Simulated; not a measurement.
# Li2Ag3: what a guessed cell relaxes into

Aim: relax a trial structure of Li2Ag3 and see where it ends.

Method: DFT PBE, scalar-relativistic, plane waves, PAW.

## 1. The structure to begin with

Symmetry: Pm-3m, No. 221, cubic system. Conventional cell: a = 3.674 Å, b = 3.674 Å, c = 3.674 Å, α = 90.00°, β = 90.00°, γ = 90.00°. Around Li (site symmetry m-3m) lie 6 Ag at 1.84 Å. Li (site symmetry m-3m) has 12 Ag at 2.60 Å as nearest neighbours. Ag (site symmetry 4/mmm) is surrounded by 2 Li at 1.84 Å.

As a file:

```cif
data_structure
_symmetry_space_group_name_H-M 'Pm-3m'
_symmetry_Int_Tables_number 221
_cell_length_a 3.6741
_cell_length_b 3.6741
_cell_length_c 3.6741
_cell_angle_alpha 90.000
_cell_angle_beta 90.000
_cell_angle_gamma 90.000
_cell_volume 49.60
loop_
_atom_site_label
_atom_site_type_symbol
_atom_site_symmetry_multiplicity
_atom_site_Wyckoff_symbol
_atom_site_fract_x
_atom_site_fract_y
_atom_site_fract_z
_atom_site_occupancy
Li1 Li 1 a 0.00000 0.00000 0.00000 1
Li2 Li 1 b 0.50000 0.50000 0.50000 1
Ag1 Ag 3 d 0.50000 0.00000 0.00000 1
```

The cell is invented: random cell by space group and Wyckoff sites (Pm-3m, No. 221). The dimensions are guesses.

## 2. A first look at the guess

Input file input.yaml:

```yaml
crystal:
  lattice:
    - [3.67407511, 0.0, 0.0]
    - [0.0, 3.67407511, 0.0]
    - [0.0, 0.0, 3.67407511]
  atoms:
    - { symbol: Li, position: [0.0, 0.0, 0.0] }
    - { symbol: Li, position: [0.5, 0.5, 0.5] }
    - { symbol: Ag, position: [0.5, 0.0, 0.0] }
    - { symbol: Ag, position: [0.0, 0.5, 0.0] }
    - { symbol: Ag, position: [0.0, 0.0, 0.5] }
basis:
  ecutwfc: 420
kpoints:
  mp_grid: { grid: [6, 6, 6] }
hamiltonian:
  xc: pbe
scf:
  occupations: { method: gaussian, width: 0.1 }
  lower_state_search: "off"
output:
  forces: true
  stress: true
  eigenvalues: true
```

The run is started by

```
$ dft run input.yaml --threads 1 --pin off --max-ram 2048MiB --backend cpu --events-out ev --progress --plain --runs-dir out
```

The program printed (excerpt; [...] marks lines left out):

```text
Warning: RAYON_NUM_THREADS=1 ignored (pool sized by the plan → 1); use --threads N
[...]
Pseudopotentials: kind: paw
Pseudopotential: Li, paw, valence charge 3, recommended cutoff 420 eV (normal), Li.paw
Pseudopotential: Ag, paw, valence charge 19, recommended cutoff 420 eV (normal), Ag.paw
Functional definition: PBE
[...]
Crystal: 5 atoms, lattice volume = 49.596 Å³
Basis set: ecut = 420 eV, 949 PW (Γ), exchange–correlation on 50×50×50 points (8 copies of the dense FFT grid, shifted against one another)
Bands: 38, of which v1, the nominal top of the filled ones, is band 32 counted from 1 (31 counted from 0)
Symmetry: 48 space group operations
Space group: Pm-3m (ITA 221), of the structure as read, at distance tolerance 3.7e-5 Å
k-points: 20 of 216
[...]
SCF iter   1: F=—  HF=-23170.875383 eV  |F-HF|=—  |Δ(HF+E_count)|=         —  Δρ=6.04e-3  dr2=5.36e-3  ethr=1.77e-3  ⟨swp⟩=5.8  Hψ=2976  notcnv=0  defer=2
[...]
SCF iter   6: F=-23170.872780 eV  HF=-23170.872780 eV  |F-HF|=6.22e-10  |Δ(HF+E_count)|=   4.31e-7  Δρ=1.12e-5  dr2=3.48e-8  ethr=1.59e-10  ⟨swp⟩=6.8  Hψ=3437  notcnv=0
[...]
SCF converged after 6 iterations
Free energy (F): -23170.872780 eV
[...]
E sigma→0 (E₀):  -23170.868428 eV
Entropy (-TS):   -0.008702 eV (-1.740 meV/atom)
Fermi energy:    21.988422 eV
[...]
--- Forces (eV/Å), atoms counted from 1 ---
  atom   1  Li    -0.00000000     0.00000000    -0.00000000
  atom   2  Li     0.00000000     0.00000000     0.00000000
  atom   3  Ag     0.00000000    -0.00000000     0.00000000
  atom   4  Ag     0.00000000    -0.00000000     0.00000000
  atom   5  Ag     0.00000000     0.00000000     0.00000000
[...]
--- Stress (GPa, compression-positive) ---
      120.704044       0.000000       0.000000
        0.000000     120.704044       0.000000
        0.000000       0.000000     120.704044
  P = ⅓ Tr σ = 120.7040 GPa (1207.040 kbar)
--- Band table (eV; the first three rows and the last of 20) ---
[...]
```

Wall time 1.7 s (1 thread of Intel Xeon Platinum 8375C at 2.90GHz (Ice Lake), shared host); peak memory 0.38 GiB.

Read-out: pressure 120.7 GPa, largest force 0.00 eV/Å, gap on this mesh none (metal). A guess like this is first relaxed loosely on the coarse mesh.

## 3. A loose first relaxation

input.yaml: that of step 2 with these lines changed.

```diff
@@ -24 +24,6 @@
   eigenvalues: true
+relax:
+  adjacent_minimum: "off"
+  f_tol: 0.04
+  max_steps: 70
+  cell: { stress_tol: 0.4 }
```

The run is started by

```
$ dft run input.yaml --threads 1 --pin off --max-ram 2048MiB --backend cpu --events-out ev --progress --plain --runs-dir out
```

The program printed:

```text
Warning: RAYON_NUM_THREADS=1 ignored (pool sized by the plan → 1); use --threads N
Engine: dft, x86_64-unknown-linux-gnu
[... 4 set-up lines as earlier in the session ...]
  parameter kappa = 0.804
  parameter beta = 0.06672455060314922
  exchange = pbe_x(kappa = kappa, mu = beta*pi^2/3)
  correlation = pbe_c(beta = beta)
Crystal: 5 atoms, lattice volume = 49.596 Å³
Basis set: ecut = 420 eV, 949 PW (Γ), exchange–correlation on 50×50×50 points (8 copies of the dense FFT grid, shifted against one another)
Bands: 38, of which v1, the nominal top of the filled ones, is band 32 counted from 1 (31 counted from 0)
[... 2 set-up lines as earlier in the session ...]
k-points: 20 of 216
Non-local potential: Li, projectors of the file, l = 0: 3, l = 1: 2, l = 2: 1
Non-local potential: Ag, projectors of the file, l = 0: 3, l = 1: 2, l = 2: 2, l = 3: 1
PAW form: soft (Blöchl's): semilocal exchange-correlation on the pseudo side does not see the compensation charge
PAW one-centre angular grid: Li, 110 points (default); XC on 64 Gauss nodes
PAW one-centre angular grid: Ag, 590 points (default); XC on 64 Gauss nodes
Initial density: superposition of atomic densities (neutral atoms: chi_scale 0, normalization atom), corrected by the library's trained network
Initial wavefunctions: pseudopotential atomic-orbital guess
Functional: x = pbe(κ = 0.804, μ = 0.2195149727645171), c = pbe(β = 0.06672455060314922)
SCF iter   1: F=—  HF=-23170.875383 eV  |F-HF|=—  |Δ(HF+E_count)|=         —  Δρ=6.04e-3  dr2=5.36e-3  ethr=1.77e-3  ⟨swp⟩=5.8  Hψ=2976  notcnv=0  defer=2
preconditioner: auto → Kerker (q_TF=auto, 2.839 Å⁻¹)  [metal: Δε(μ)=0.084 eV  Ē_g=12.940 eV  σ=0.100 eV  W_gap=0.45  n_scr=18 (ndim 8)  ℏωp=31.2 eV  f_vac=0.000  D(μ)=1.76/eV (n_scr^D=18)]
SCF iter   2: F=—  HF=-23170.873340 eV  |F-HF|=—  |Δ(HF+E_count)|=   2.04e-3  Δρ=3.13e-3  dr2=1.79e-3  ethr=8.51e-6  ⟨swp⟩=2.7  Hψ=1515  notcnv=0  defer=4
SCF iter   3: F=—  HF=-23170.873037 eV  |F-HF|=—  |Δ(HF+E_count)|=   3.03e-4  Δρ=5.65e-4  dr2=1.56e-4  ethr=2.84e-6  ⟨swp⟩=2.1  Hψ=1157  notcnv=0  defer=4
SCF iter   4: F=—  HF=-23170.873010 eV  |F-HF|=—  |Δ(HF+E_count)|=   2.73e-5  Δρ=2.15e-4  dr2=2.72e-5  ethr=2.47e-7  ⟨swp⟩=2.1  Hψ=1054  notcnv=0  defer=4
SCF iter   5: F=—  HF=-23170.872780 eV  |F-HF|=—  |Δ(HF+E_count)|=   2.30e-4  Δρ=4.86e-5  dr2=1.55e-6  ethr=4.32e-8  ⟨swp⟩=2.1  Hψ=1124  notcnv=0  defer=4
SCF iter   6: F=-23170.872780 eV  HF=-23170.872780 eV  |F-HF|=6.69e-10  |Δ(HF+E_count)|=   4.31e-7  Δρ=1.12e-5  dr2=3.48e-8  ethr=1.59e-10  ⟨swp⟩=6.8  Hψ=3409  notcnv=0
SCF 1 converged in 6 iterations: F = -23170.872780 eV  dr2 = 3.48e-8
relax step   1: F+E_penalty+E_count = -23170.87277952 eV  Δ(F+E_penalty+E_count) = +0.000e0 eV  max|allowed force component| = 9.019e-29 eV/Å  Δτ_max = 0.0000 Å  P = +120.704 GPa  Ω = 49.596 Å³  (6 SCF iters, dr2 threshold 1.00e-7 eV, accepted)
Crystal: 5 atoms, lattice volume = 57.208 Å³
Basis set: ecut = 420 eV, 1141 PW (Γ), exchange–correlation on 50×50×50 points (8 copies of the dense FFT grid, shifted against one another)
Initial density: handed on by an earlier stage of this run
Initial wavefunctions: those handed on with the density
iter 1 solved again at ethr=1.84e-4 eV; its pass at ethr=3.10e-3 eV (dr2=1.16e-1 eV) is discarded
SCF iter   1: F=—  HF=-23175.211051 eV  |F-HF|=—  |Δ(HF+E_count)|=         —  Δρ=1.30e-2  dr2=1.17e-1  ethr=1.84e-4  ⟨swp⟩=1.2  Hψ=3388  notcnv=0
preconditioner: auto → Resta (q_TF=auto, 2.772 Å⁻¹)  ε∞=7.1  [insulator: Δε(μ)=0.294 eV  Ē_g=11.789 eV  σ=0.100 eV  W_gap=0.95  n_scr=18 (ndim 8)  ℏωp=29.0 eV  f_vac=0.000  D(μ)=0.36/eV (n_scr^D=0)  ε∞_Penn≈7.1]
SCF iter   2: F=—  HF=-23175.181637 eV  |F-HF|=—  |Δ(HF+E_count)|=   2.94e-2  Δρ=7.02e-3  dr2=2.41e-2  ethr=1.84e-4  ⟨swp⟩=2.2  Hψ=1156  notcnv=0
SCF iter   3: F=—  HF=-23175.175434 eV  |F-HF|=—  |Δ(HF+E_count)|=   6.20e-3  Δρ=2.17e-3  dr2=3.27e-3  ethr=3.83e-5  ⟨swp⟩=1.6  Hψ=807  notcnv=0
SCF iter   4: F=—  HF=-23175.174683 eV  |F-HF|=—  |Δ(HF+E_count)|=   7.51e-4  Δρ=4.67e-4  dr2=1.52e-4  ethr=5.19e-6  ⟨swp⟩=2.1  Hψ=1047  notcnv=0
SCF iter   5: F=—  HF=-23175.174237 eV  |F-HF|=—  |Δ(HF+E_count)|=   4.46e-4  Δρ=1.25e-4  dr2=1.11e-5  ethr=2.41e-7  ⟨swp⟩=2.2  Hψ=1185  notcnv=0
SCF iter   6: F=-23175.174235 eV  HF=-23175.174235 eV  |F-HF|=4.80e-8  |Δ(HF+E_count)|=   1.93e-6  Δρ=3.23e-5  dr2=4.55e-7  ethr=7.94e-10  ⟨swp⟩=5.0  Hψ=3678  notcnv=0
SCF 2 converged in 6 iterations: F = -23175.174235 eV  dr2 = 4.55e-7
relax step   2: F+E_penalty+E_count = -23175.17423544 eV  Δ(F+E_penalty+E_count) = -4.301e0 eV  max|allowed force component| = 2.436e-28 eV/Å  Δτ_max = 0.0000 Å  P = +66.304 GPa  Ω = 57.208 Å³  energy of the carried Pulay correction = -5.591e-3 eV  (6 SCF iters, dr2 threshold 5.00e-7 eV, accepted)
Crystal: 5 atoms, lattice volume = 65.563 Å³
Basis set: ecut = 420 eV, 1309 PW (Γ), exchange–correlation on 50×50×50 points (8 copies of the dense FFT grid, shifted against one another)
iter 1 solved again at ethr=2.14e-4 eV; its pass at ethr=3.10e-3 eV (dr2=1.35e-1 eV) is discarded
SCF iter   1: F=—  HF=-23177.745608 eV  |F-HF|=—  |Δ(HF+E_count)|=         —  Δρ=1.29e-2  dr2=1.37e-1  ethr=2.14e-4  ⟨swp⟩=1.4  Hψ=3505  notcnv=0
preconditioner: auto → Resta (q_TF=auto, 2.710 Å⁻¹)  ε∞=7.4  [insulator: Δε(μ)=0.178 eV  Ē_g=10.712 eV  σ=0.100 eV  W_gap=0.69  n_scr=26 (ndim 8)  ℏωp=27.1 eV  f_vac=0.000  D(μ)=0.66/eV (n_scr^D=0)  ε∞_Penn≈7.4]
SCF iter   2: F=—  HF=-23177.709536 eV  |F-HF|=—  |Δ(HF+E_count)|=   3.61e-2  Δρ=6.32e-3  dr2=2.19e-2  ethr=2.14e-4  ⟨swp⟩=2.0  Hψ=1159  notcnv=0
SCF iter   3: F=—  HF=-23177.703261 eV  |F-HF|=—  |Δ(HF+E_count)|=   6.28e-3  Δρ=2.35e-3  dr2=3.60e-3  ethr=3.48e-5  ⟨swp⟩=1.2  Hψ=819  notcnv=0
SCF iter   4: F=—  HF=-23177.702370 eV  |F-HF|=—  |Δ(HF+E_count)|=   8.92e-4  Δρ=4.40e-4  dr2=1.48e-4  ethr=5.72e-6  ⟨swp⟩=2.2  Hψ=1189  notcnv=0
SCF iter   5: F=—  HF=-23177.702065 eV  |F-HF|=—  |Δ(HF+E_count)|=   3.05e-4  Δρ=1.19e-4  dr2=1.49e-5  ethr=2.35e-7  ⟨swp⟩=2.0  Hψ=1228  notcnv=0
SCF iter   6: F=—  HF=-23177.702061 eV  |F-HF|=—  |Δ(HF+E_count)|=   3.57e-6  Δρ=4.15e-5  dr2=1.19e-6  ethr=2.36e-8  ⟨swp⟩=2.0  Hψ=1118  notcnv=0
SCF iter   7: F=-23177.702061 eV  HF=-23177.702061 eV  |F-HF|=2.09e-8  |Δ(HF+E_count)|=   4.77e-8  Δρ=1.02e-5  dr2=5.93e-8  ethr=7.94e-10  ⟨swp⟩=6.8  Hψ=3304  notcnv=0
SCF 3 converged in 7 iterations: F = -23177.702061 eV  dr2 = 5.93e-8
relax step   3: F+E_penalty+E_count = -23177.70206091 eV  Δ(F+E_penalty+E_count) = -2.528e0 eV  max|allowed force component| = 1.664e-29 eV/Å  Δτ_max = 0.0000 Å  P = +34.075 GPa  Ω = 65.563 Å³  energy of the carried Pulay correction = -1.088e-2 eV  (7 SCF iters, dr2 threshold 5.00e-7 eV, accepted)
[... from here on, the SCF cycles and remarks between the steps are left out ...]
relax step   4: F+E_penalty+E_count = -23179.01925004 eV  Δ(F+E_penalty+E_count) = -1.317e0 eV  max|allowed force component| = 3.558e-29 eV/Å  Δτ_max = 0.0000 Å  P = +13.047 GPa  Ω = 74.849 Å³  energy of the carried Pulay correction = -1.595e-2 eV  (7 SCF iters, dr2 threshold 5.00e-7 eV, accepted)
relax step   5: F+E_penalty+E_count = -23179.28445313 eV  Δ(F+E_penalty+E_count) = -2.652e-1 eV  max|allowed force component| = 1.290e-29 eV/Å  Δτ_max = 0.0000 Å  P = -4.144 GPa  Ω = 85.070 Å³  energy of the carried Pulay correction = -2.075e-2 eV  (7 SCF iters, dr2 threshold 5.00e-7 eV, accepted)
relax step   6: F+E_penalty+E_count = -23179.31914609 eV  Δ(F+E_penalty+E_count) = -3.469e-2 eV  max|allowed force component| = 8.539e-30 eV/Å  Δτ_max = 0.0000 Å  P = +0.196 GPa  Ω = 82.360 Å³  energy of the carried Pulay correction = -1.954e-2 eV  (6 SCF iters, dr2 threshold 5.00e-7 eV, accepted)
relax step   7: F+E_penalty+E_count = -23179.69601868 eV  Δ(F+E_penalty+E_count) = -3.769e-1 eV  max|allowed force component| = 4.564e-30 eV/Å  Δτ_max = 0.0000 Å  P = +8.096 GPa  Ω = 82.360 Å³  stress off target by 8.10e0 GPa  SCF on the basis re-selected at this cell (its energy is not comparable with the rows above)  (7 SCF iters)
relax step   8: F+E_penalty+E_count = -23179.88948662 eV  Δ(F+E_penalty+E_count) = -1.935e-1 eV  max|allowed force component| = 9.493e-29 eV/Å  Δτ_max = 0.0000 Å  P = +4.619 GPa  Ω = 87.357 Å³  energy of the carried Pulay correction = -1.456e-3 eV  (7 SCF iters, dr2 threshold 5.00e-7 eV, accepted)
relax step   9: F+E_penalty+E_count = -23180.01770327 eV  Δ(F+E_penalty+E_count) = -1.282e-1 eV  max|allowed force component| = 1.077e-28 eV/Å  Δτ_max = 0.0000 Å  P = +1.106 GPa  Ω = 95.005 Å³  energy of the carried Pulay correction = -3.718e-3 eV  (7 SCF iters, dr2 threshold 5.00e-7 eV, accepted)
relax step  10: F+E_penalty+E_count = -23180.02746836 eV  Δ(F+E_penalty+E_count) = -9.765e-3 eV  max|allowed force component| = 5.019e-30 eV/Å  Δτ_max = 0.0000 Å  P = +0.172 GPa  Ω = 97.697 Å³  energy of the carried Pulay correction = -4.519e-3 eV  (7 SCF iters, dr2 threshold 5.00e-7 eV, accepted)
Basis set: ecut = 420 eV, 1935 PW (Γ), exchange–correlation on 64×64×64 points (8 copies of the dense FFT grid, shifted against one another)
iter 1 solved again at ethr=4.45e-8 eV; its pass at ethr=3.10e-3 eV (dr2=2.80e-5 eV) is discarded
SCF iter   1: F=—  HF=-23180.027248 eV  |F-HF|=—  |Δ(HF+E_count)|=         —  Δρ=6.06e-4  dr2=1.97e-5  ethr=4.45e-8  ⟨swp⟩=3.0  Hψ=4608  notcnv=0
preconditioner: auto → Kerker (q_TF=auto, 2.536 Å⁻¹)  [metal: Δε(μ)=0.083 eV  Ē_g=8.112 eV  σ=0.100 eV  W_gap=0.40  n_scr=26 (ndim 8)  ℏωp=22.2 eV  f_vac=0.000  D(μ)=2.38/eV (n_scr^D=18)]
SCF iter   2: F=—  HF=-23180.029373 eV  |F-HF|=—  |Δ(HF+E_count)|=   2.13e-3  Δρ=3.09e-4  dr2=4.44e-6  ethr=3.12e-8  ⟨swp⟩=2.0  Hψ=1145  notcnv=0
SCF iter   3: F=—  HF=-23180.030096 eV  |F-HF|=—  |Δ(HF+E_count)|=   7.22e-4  Δρ=1.73e-5  dr2=9.40e-8  ethr=7.05e-9  ⟨swp⟩=2.0  Hψ=1175  notcnv=0
SCF iter   4: F=—  HF=-23180.030097 eV  |F-HF|=—  |Δ(HF+E_count)|=   1.59e-6  Δρ=3.90e-6  dr2=4.59e-8  ethr=1.49e-10  ⟨swp⟩=2.0  Hψ=1128  notcnv=0
SCF iter   5: F=—  HF=-23180.030097 eV  |F-HF|=—  |Δ(HF+E_count)|=   1.67e-9  Δρ=2.46e-6  dr2=1.81e-8  ethr=7.29e-11  ⟨swp⟩=1.0  Hψ=760  notcnv=0
SCF iter   6: F=-23180.030097 eV  HF=-23180.030097 eV  |F-HF|=1.47e-9  |Δ(HF+E_count)|=   3.35e-9  Δρ=1.08e-6  dr2=2.73e-9  ethr=5.08e-12  ⟨swp⟩=3.2  Hψ=2530  notcnv=0
SCF 11 converged in 6 iterations: F = -23180.030097 eV  dr2 = 2.73e-9
relax step  11: F+E_penalty+E_count = -23180.03009745 eV  Δ(F+E_penalty+E_count) = -2.629e-3 eV  max|allowed force component| = 2.046e-29 eV/Å  Δτ_max = 0.0000 Å  P = +0.162 GPa  Ω = 97.697 Å³  stress off target by 1.62e-1 GPa  SCF on the basis re-selected at this cell (its energy is not comparable with the rows above)  (6 SCF iters)
basis re-selected at this cell: Δ(F+E_penalty+E_count) = -2.629e-3 eV, ΔP = -0.010 GPa vs the last step (what re-selecting the basis moved, of the pressure what is left beyond the Pulay correction that the steps carried, after the strain that the cell walked since its last selection, with what the two solves' SCF thresholds leave and, on support functions, any second-order correction that the steps lacked; it is no measure of the basis error at this ecutwfc). The dense FFT grid was sized anew with the basis: this SCF ran on 32×32×32 points, the steps before it on 30×30×30, so part of this shift can come from that change (see relax.cell in the input reference). This SCF's stress stands 1.62e-1 GPa from its target on what of the cell is left free (relax.cell.stress_tol is 4.00e-1 GPa) and its largest allowed force component is 2.05e-29 eV/Å (relax.f_tol is 4.00e-2 eV/Å): within both
SCF converged after 6 iterations
Free energy (F): -23180.030097 eV
Harris-Foulkes:  -23180.030097 eV  (|F-HF|=1.47e-9)
Internal energy: -23180.018172 eV  (E = F + TS)
E sigma→0 (E₀):  -23180.024135 eV
Entropy (-TS):   -0.011925 eV (-2.385 meV/atom)
Fermi energy:    8.959613 eV
--- Per-component energies (eV) ---
  E_band       = -1306.069404
  E_kinetic    = 1626.860356
  E_local      = -9717.855956  (includes V_loc(G=0)·N_el)
  E_nonlocal   = 174.059299
  E_hartree    = 4302.046526
  E_xc         = -574.200176
  E_vxc        = -729.571262  (∫ρ·V_xc dr)
  E_paw        = -11749.843585  (= ΣΔE_a)
  E_vpaw       = -1263.659970  (= ΣTr[D̂ρ^β])
  E_aug_tail   = 0.001013  (compensation charges beyond the density's cutoff)
  E_ewald      = -7241.085650
  E_smearing   = -0.011925  (= −TS)
  E_closure    = 0.000000  (closes the sum)
  Σ components = -23180.030097   (vs F -23180.030097, Δ=0.00e0)
--- Forces (eV/Å), atoms counted from 1 ---
  atom   1  Li     0.00000000     0.00000000     0.00000000
  atom   2  Li    -0.00000000    -0.00000000     0.00000000
  atom   3  Ag     0.00000000    -0.00000000     0.00000000
  atom   4  Ag     0.00000000     0.00000000    -0.00000000
  atom   5  Ag    -0.00000000     0.00000000    -0.00000000
  max |Σ_I F_I| component: 2.39e-29 eV/Å
--- Stress (GPa, compression-positive) ---
        0.162345       0.000000      -0.000000
        0.000000       0.162345       0.000000
       -0.000000       0.000000       0.162345
  P = ⅓ Tr σ = 0.1623 GPa (1.623 kbar)
--- Band table (eV; the first three rows and the last of 20) ---
  k-point 0: bands = ["-82.8753", "-82.8728", "-82.8728", "-46.4834", "-46.4834", "-46.4834", "-46.2915", "-46.2915", "-46.2915", "-46.2893", "-46.2893", "-46.2893", "-37.7710", "-36.8257", "3.2091", "3.9105", "3.9105", "3.9105", "3.9886", "4.3721", "4.3721", "4.9903", "4.9903", "5.0659", "5.0659", "5.0659", "5.5656", "5.5656", "5.5656", "5.6165", "9.5924", "9.5924", "9.5924", "12.1968", "12.1968", "15.2133", "15.3070", "15.3070"]
  k-point 1: bands = ["-82.8752", "-82.8729", "-82.8728", "-46.4835", "-46.4833", "-46.4833", "-46.2917", "-46.2914", "-46.2914", "-46.2895", "-46.2895", "-46.2893", "-37.7710", "-36.8246", "3.3403", "3.9304", "3.9771", "3.9771", "4.0966", "4.3938", "4.4522", "4.8777", "4.9921", "5.0386", "5.0386", "5.0430", "5.3919", "5.3919", "5.5589", "5.5657", "8.4441", "9.9493", "9.9493", "12.3089", "13.4312", "15.0082", "15.0819", "15.0819"]
  k-point 2: bands = ["-82.8748", "-82.8733", "-82.8728", "-46.4838", "-46.4830", "-46.4830", "-46.2922", "-46.2911", "-46.2911", "-46.2900", "-46.2900", "-46.2894", "-37.7709", "-36.8226", "3.6529", "3.9729", "4.1745", "4.1745", "4.2713", "4.5323", "4.6532", "4.7383", "4.8698", "4.8698", "4.9921", "4.9946", "5.1291", "5.1291", "5.4073", "5.5659", "6.8512", "10.8141", "10.8141", "12.6417", "14.0824", "14.0824", "14.2551", "15.0580"]
  k-point 19: bands = ["-82.8736", "-82.8736", "-82.8736", "-46.5085", "-46.4717", "-46.4717", "-46.3012", "-46.3012", "-46.3012", "-46.2806", "-46.2806", "-46.2806", "-37.7709", "-36.8134", "3.5094", "3.5094", "3.5094", "4.1729", "4.5705", "4.5705", "4.5705", "4.7621", "4.7621", "4.7621", "5.2302", "5.2302", "5.5369", "5.5369", "5.5369", "9.0353", "9.1008", "9.1008", "9.1008", "9.4398", "9.4398", "9.4398", "13.2400", "20.5003"]
--- Relaxed structure (9 steps of the walk, 9 accepted, 2 SCFs on fresh bases) ---
  F+E_penalty+E_count = -23180.03009745 eV   max|allowed force component| = 2.046e-29 eV/Å   (the final SCF, on the basis selected at the relaxed cell)
  cell:  # Å, volume = 97.6968 Å³
    - [4.605676624130563, -1.813584030964647e-33, -4.49383653690355e-33]
    - [-1.4444474582904303e-34, 4.605676624130563, -6.740754805355325e-34]
    - [1.5407439555097882e-33, -1.604941620322696e-34, 4.605676624130563]
  atoms:
    - { symbol: Li, position: [6.569904328856073e-34, -2.7957039697477947e-35, -1.2707570012945793e-47] }
    - { symbol: Li, position: [0.5, 0.5, 0.5] }
    - { symbol: Ag, position: [0.5, 2.1666705765265826e-34, -1.747314981073632e-34] }
    - { symbol: Ag, position: [-6.70968952731693e-34, 0.5, -3.494629962147761e-35] }
    - { symbol: Ag, position: [-6.010763534886672e-34, -6.290333931837126e-35, 0.5] }
```

Run time: 23 s. Hardware: 1 thread of Intel Xeon Platinum 8375C at 2.90GHz (Ice Lake), shared host; peak memory 0.45 GiB.

Relaxation path:

| step | E - E(step 1) (eV/cell) | largest force component (eV/Å) | pressure (GPa) | volume (Å³) |
| --- | --- | --- | --- | --- |
| 1 | 0.0000 | 0.0000 | 120.70 | 49.60 |
| 2 | -4.3015 | 0.0000 | 66.30 | 57.21 |
| 3 | -6.8293 | 0.0000 | 34.08 | 65.56 |
| 4 | -8.1465 | 0.0000 | 13.05 | 74.85 |
| 5 | -8.4117 | 0.0000 | -4.14 | 85.07 |
| 6 | -8.4464 | 0.0000 | 0.20 | 82.36 |
| 7 | -8.8232 | 0.0000 | 8.10 | 82.36 |
| 8 | -9.0167 | 0.0000 | 4.62 | 87.36 |
| 9 | -9.1449 | 0.0000 | 1.11 | 95.01 |
| 10 | -9.1547 | 0.0000 | 0.17 | 97.70 |
| 11 | -9.1573 | 0.0000 | 0.16 | 97.70 |

Step 1 is the start. Steps 7, 11 each repeat the geometry before them on a plane-wave basis chosen anew, so the energy can jump there without any move.

|  | before | after | change |
| --- | --- | --- | --- |
| a (Å) | 3.674 | 4.606 | +25.4 % |
| b (Å) | 3.674 | 4.606 | +25.4 % |
| c (Å) | 3.674 | 4.606 | +25.4 % |
| volume (Å³/atom) | 9.92 | 19.54 | +97.0 % |
| shortest distance (Å) | 1.837 | 2.303 | +25.4 % |
| space group (0.01 Å) | Pm-3m | Pm-3m | same |

Forces and stress were held to the start's 48 operations: a distortion of lower symmetry was not tested.

(Continued in part 2 of 2.)
